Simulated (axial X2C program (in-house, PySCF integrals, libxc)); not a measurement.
**MtB⁺: EOM-IP-CCSD levels**

Aim: EOM-IP-CCSD levels of MtB⁺, with spin–orbit coupling in the Hamiltonian from the start.

Method: two-component X2C with atomic mean-field terms, Mt dyall-cv3z, B dyall-v3z; program: an in-house X2C program for linear molecules on PySCF integrals.

All values are calculated.

### 1 The job

Contents of task.json:

```json
{
 "zs": [
  109,
  5
 ],
 "q": 1,
 "bas": [
  "dyall-cv3z",
  "dyall-v3z"
 ],
 "r0": 2.14,
 "eom": "ip",
 "rq": 0,
 "thr": -2.0,
 "nmax": 95,
 "grid": [
  1,
  0.96,
  1.045,
  0.92,
  1.09,
  1.15
 ]
}
```

Keys: zs atomic numbers; q charge; bas basis sets; r0 starting distance in Å; eom kind of EOM run; thr threshold in hartree for freezing inner shells (an s shell follows its p shell); nmax most natural virtual spinors; grid distances as factors.

Started as:

```sh
python soeom.py task.json out
```

Nuclei are Gaussian, cores are contracted, and the Gaunt term is on.

### 2 EOM-IP-CCSD at 1.883 Å

Reference: the closed shell MtB; 12 electrons correlated, 94 virtual spinors; roots sought by Ω: 1/2: 4, 3/2: 3, 5/2: 1.

Output:

```text
two-component X2C + atomic mean field  HF
basis functions 263  fitting functions 1206  grid points 5076
iter        total energy     max residual
   1     -43873.884968445     2.17e+00
   2     -43873.934047672     1.08e-02
   3     -43873.935113710     7.92e-03
   4     -43873.935505441     5.03e-03
   5     -43873.936052493     1.36e-03
   6     -43873.936219629     1.63e-03
   7     -43873.936354349     6.67e-04
   8     -43873.936411918     3.79e-04
   9     -43873.936430382     2.32e-04
  10     -43873.936436593     1.32e-04
  11     -43873.936438332     7.16e-05
  12     -43873.936439084     2.41e-05
  13     -43873.936439200     9.76e-06
  14     -43873.936439217     4.58e-06
  15     -43873.936439222     2.62e-06
  16     -43873.936439223     1.62e-06
converged
one-electron -59317.69095409  Coulomb 16018.17509762  exact exchange -671.12617734  xc functional 0.00000000  nuclear repulsion 153.16069036  atomic mean-field constant -56.45509577
correlated 12  virtual 308  natural virtual 94  E(MP2) -0.413529598  MP2 remainder -0.022424950
iter   CCSD correlation   residual
   1     -0.351910328   2.51e-01
   2     -0.370750907   1.25e-01
   3     -0.377175116   5.07e-02
   4     -0.377687758   2.15e-02
   5     -0.378065364   1.14e-02
   6     -0.378195676   5.82e-03
   7     -0.378201403   3.22e-03
   8     -0.378245958   1.58e-03
   9     -0.378235709   8.10e-04
  10     -0.378247639   3.41e-04
  11     -0.378237758   1.49e-04
  12     -0.378239142   7.35e-05
  13     -0.378238262   3.72e-05
  14     -0.378238046   2.04e-05
  15     -0.378238104   1.16e-05
  16     -0.378238095   6.76e-06
(T) -0.027191393  T1 0.0474  D1 0.0961  max T2 0.110
EOM-IP-CCSD roots
2*Omega      energy/Eh   energy/eV  one-particle weight
    1       0.32325637      8.7963      0.925
    1       0.39460409     10.7377      0.910
    1       0.44614380     12.1402      0.889
    1       0.48052437     13.0757      0.007
    3       0.38690278     10.5282      0.931
    3       0.45696614     12.4347      0.915
    3       0.47627446     12.9601      0.008
    5       0.47853234     13.0215      0.000
```

T1 in the output is the amplitude norm over the root of the electron number; divide by √2 for the Lee–Taylor value.

```csv
Ω,vertical IE (eV),above lowest (cm⁻¹),spinor,weight
1/2,8.796,0,"36% B pσ, 26% B sσ, 20% Mt pσ",0.93
3/2,10.528,13970,"65% Mt dπ, 17% Mt dδ, 14% B pπ",0.93
1/2,10.738,15660,"36% Mt dσ, 29% Mt sσ, 21% Mt dπ",0.91
1/2,12.140,26970,"63% Mt dπ, 12% Mt sσ, 10% Mt dσ",0.89
3/2,12.435,29350,"83% Mt dδ, 14% Mt dπ",0.91
```

Run time: 18 s. Hardware: 1 thread of Arm Neoverse N1, shared host; peak memory 0.82 GiB.

### 3 EOM-IP-CCSD at 1.808 Å

```
  Ω  vertical IE (eV)  above lowest (cm⁻¹)                           spinor  weight
1/2             8.719                    0    35% B pσ, 25% B sσ, 24% Mt pσ    0.93
3/2            10.851                17200   61% Mt dπ, 20% Mt dδ, 15% B pπ    0.93
1/2            10.949                17990  38% Mt dσ, 29% Mt sσ, 17% Mt dπ    0.91
1/2            12.426                29900    64% Mt dπ, 11% Mt sσ, 9% B pπ    0.88
3/2            12.624                31490             79% Mt dδ, 17% Mt dπ    0.90
```

Wall time 19 s (1 thread of Arm Neoverse N1, shared host); peak memory 0.86 GiB.

### 4 EOM-IP-CCSD at 1.968 Å

```csv
Ω,vertical IE (eV),above lowest (cm⁻¹),spinor,weight
1/2,8.884,0,"37% B pσ, 26% B sσ, 16% Mt pσ",0.93
3/2,10.185,10490,"69% Mt dπ, 14% Mt dδ, 13% B pπ",0.93
1/2,10.516,13160,"32% Mt dσ, 28% Mt sσ, 25% Mt dπ",0.91
1/2,11.845,23870,"61% Mt dπ, 14% Mt dσ, 13% Mt sσ",0.89
3/2,12.229,26980,"85% Mt dδ, 13% Mt dπ",0.92
```

Run time: 19 s. Hardware: 1 thread of Arm Neoverse N1, shared host; peak memory 0.88 GiB.

### 5 EOM-IP-CCSD at 1.732 Å

```
  Ω  vertical IE (eV)  above lowest (cm⁻¹)                           spinor  weight
1/2             8.649                    0    33% B pσ, 27% Mt pσ, 23% B sσ    0.93
1/2            11.168                20310  40% Mt dσ, 30% Mt sσ, 14% Mt dπ    0.90
3/2            11.187                20470   55% Mt dπ, 24% Mt dδ, 16% B pπ    0.93
1/2            12.722                32850    66% Mt dπ, 12% B pπ, 9% Mt sσ    0.77
3/2            12.845                33840             74% Mt dδ, 20% Mt dπ    0.85
```

Wall time 19 s (1 thread of Arm Neoverse N1, shared host); peak memory 0.88 GiB.

### 6 EOM-IP-CCSD at 2.053 Å

```csv
Ω,vertical IE (eV),above lowest (cm⁻¹),spinor,weight
1/2,8.959,0,"38% B pσ, 25% B sσ, 16% Mt dσ",0.93
3/2,9.862,7290,"72% Mt dπ, 13% Mt dδ, 11% B pπ",0.93
1/2,10.322,11000,"29% Mt sσ, 28% Mt dπ, 27% Mt dσ",0.91
1/2,11.573,21090,"59% Mt dπ, 17% Mt dσ, 14% Mt sσ",0.89
3/2,12.030,24770,"87% Mt dδ, 11% Mt dπ",0.92
```

It took 19 s on 1 thread of Arm Neoverse N1, shared host; peak memory 0.88 GiB.

### 7 EOM-IP-CCSD at 2.165 Å

```csv
Ω,vertical IE (eV),above lowest (cm⁻¹),spinor,weight
1/2,8.995,0,"36% B pσ, 24% Mt dσ, 22% B sσ",0.93
3/2,9.464,3780,"76% Mt dπ, 11% Mt dδ, 9% B pπ",0.93
1/2,10.137,9210,"30% Mt sσ, 28% Mt dπ, 17% Mt dσ",0.90
1/2,11.243,18120,"56% Mt dπ, 21% Mt dσ, 15% Mt sσ",0.89
3/2,11.772,22390,"89% Mt dδ, 10% Mt dπ",0.91
```

It took 19 s on 1 thread of Arm Neoverse N1, shared host; peak memory 0.88 GiB.

### 8 Curves of the states

Energies in eV from the lowest point of the lowest state; states are followed by energy order within each Ω.

```csv
R (Å),(1)Ω=1/2,(1)Ω=3/2,(2)Ω=1/2,(3)Ω=1/2
1.732,0.2840,2.8221,2.8026,4.3567
1.808,0.0210,2.1529,2.2513,3.7282
1.883,0.0000,1.7319,1.9415,3.3439
1.968,0.1700,1.4702,1.8012,3.1301
2.053,0.4593,1.3627,1.8227,3.0737
2.165,0.9020,1.3707,2.0439,3.1491
```

Constants where the minimum is well bracketed (masses 278.000 and 11.009 u):

```csv
state,Te (cm⁻¹),Re (Å),ωe (cm⁻¹)
(1)Ω=1/2,0,1.852,939
```

### 9 Results

```
                     quantity                             value
       lowest root at 1.883 Å                 Ω = 1/2, 8.796 eV
next root led by one particle  Ω = 3/2, about 13970 cm⁻¹ higher
          T1 of the reference                             0.034
      lowest state, Re and ωe                 1.852 Å, 939 cm⁻¹
```

In words: Removing an electron from the reference determinant of MtB costs 8.80 eV and empties a spinor of 36% B pσ, 26% B sσ, 20% Mt pσ. Errors of 0.1 to 0.3 eV are usual at this size, and roots led by higher excitations are left out, so the list is incomplete, and low states of that kind can be missing. T1 or the largest double amplitude of the reference is raised, which lowers the reliability. The bond is 0.034 Å shorter than in the closed-shell reference at CCSD (1.886 Å).
